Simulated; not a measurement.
# MoH+ (singlet): trial inputs and their diagnosis

3 inputs are run for MoH+ (singlet) as typed; the log has to tell whether the result can be used and what must change.

Program: an electronic-structure code, Gaussian basis. Level of theory: the settings change from run to run. These are calculated values, not measurements.

17 further runs of the same task are left out: 7 for a known fault of the program, 3 that didn't finish, 7 set aside as unsound or not needed. Runs told in other sessions of the task aren't counted.

## 1. The system

The geometry is a PBE0/def2-TZVP stationary point (not a proven minimum) of the parent state, kept for this charge and spin. No spin-orbit coupling is included. Elements past krypton take def2 core potentials.

2 atoms, charge 1, spin multiplicity 1.

Atoms are counted from 1 here; the program's logs count them from 0.

Bond lengths: Mo1–H2 1.657 Å.

## 2. Try 1

Contents of in.yaml:

```yaml
crystal:
  periodic: [false, false, false]
  atoms:
    - {symbol: Mo, position_ang: [0.000000, 0.000000, 0.000000]}
    - {symbol: H, position_ang: [0.000000, 0.000000, 1.657400]}
basis:
  gaussian: {orbitals: def2-SVP, fitting: {mean_field: def2-universal-jkfit}}
total_charge: 1
magnetization: {spin_polarized: false, initial_magnetization: 1}
correlation: {method: bccd, electrons: outside_noble_gas, diis_vectors: 1}
accuracy: high
scf: {omitted_lower_state_checks: [cluster_reference]}
```

Command:

```console
> dft run in.yaml --threads 1 --pin off --events-out ev --progress --plain --max-ram 2393MiB
```

What it wrote:

```text
Error: a molecule whose nuclei and cores have a total charge of 15 cannot have a net charge of 1 together with 1 unpaired electrons
```

It took 0.03 s on 1 thread of Arm Neoverse V1, shared host.

**Diagnosis.** The run was refused. The number of unpaired electrons doesn't fit the electron count. Fix: make charge and initial_magnetization agree.

## 3. Try 2

Contents of in.yaml:

```yaml
crystal:
  periodic: [false, false, false]
  atoms:
    - {symbol: Mo, position_ang: [0.000000, 0.000000, 0.000000]}
    - {symbol: H, position_ang: [0.000000, 0.000000, 1.657400]}
basis:
  gaussian: {orbitals: def2-mTZVP}
total_charge: 1
correlation: {method: fic_mrcisd_q, electrons: outside_noble_gas, active_space: {window: {electrons: 2, orbitals: 2}, places: [1, 2]}}
```

Same command.

What it wrote:

```text
Error: invalid value for `correlation.active_space`: name one of window, places and ras
```

It took 0.03 s on 1 thread of Arm Neoverse V1, shared host.

Diagnosis: The run was refused. The active space is defined twice. To mend it, keep one definition.

## 4. Try 3

Contents of in.yaml:

```yaml
crystal:
  periodic: [false, false, false]
  atoms:
    - {symbol: Mo, position_ang: [0.000000, 0.000000, 0.000000]}
    - {symbol: H, position_ang: [0.000000, 0.000000, 1.657400]}
basis:
  gaussian: {orbitals: def2-SVP}
total_charge: 1
magnetization: {spin_polarized: false}
correlation: {method: fic_mrcisd_q, electrons: outside_noble_gas}
```

Same command.

What it wrote:

```text
Error: this correlation method needs an active space: name one as the reference
```

Run time: 0.03 s. Hardware: 1 thread of Arm Neoverse V1, shared host.

What is wrong: The run was refused. This method needs an active space and has none. Cure: add an active_space block.

## 5. How the runs ended

```tsv
try	level	ended	cause	time
1	BCCD on ROHF/def2-SVP	refused	the number of unpaired electrons doesn't fit the electron count	0.03 s
2	MRCISD+Q(2,2)/def2-mTZVP	refused	the active space is defined twice	0.03 s
3	'fic_mrcisd_q'/def2-SVP	refused	this method needs an active space and has none	0.03 s
```

3 refused.
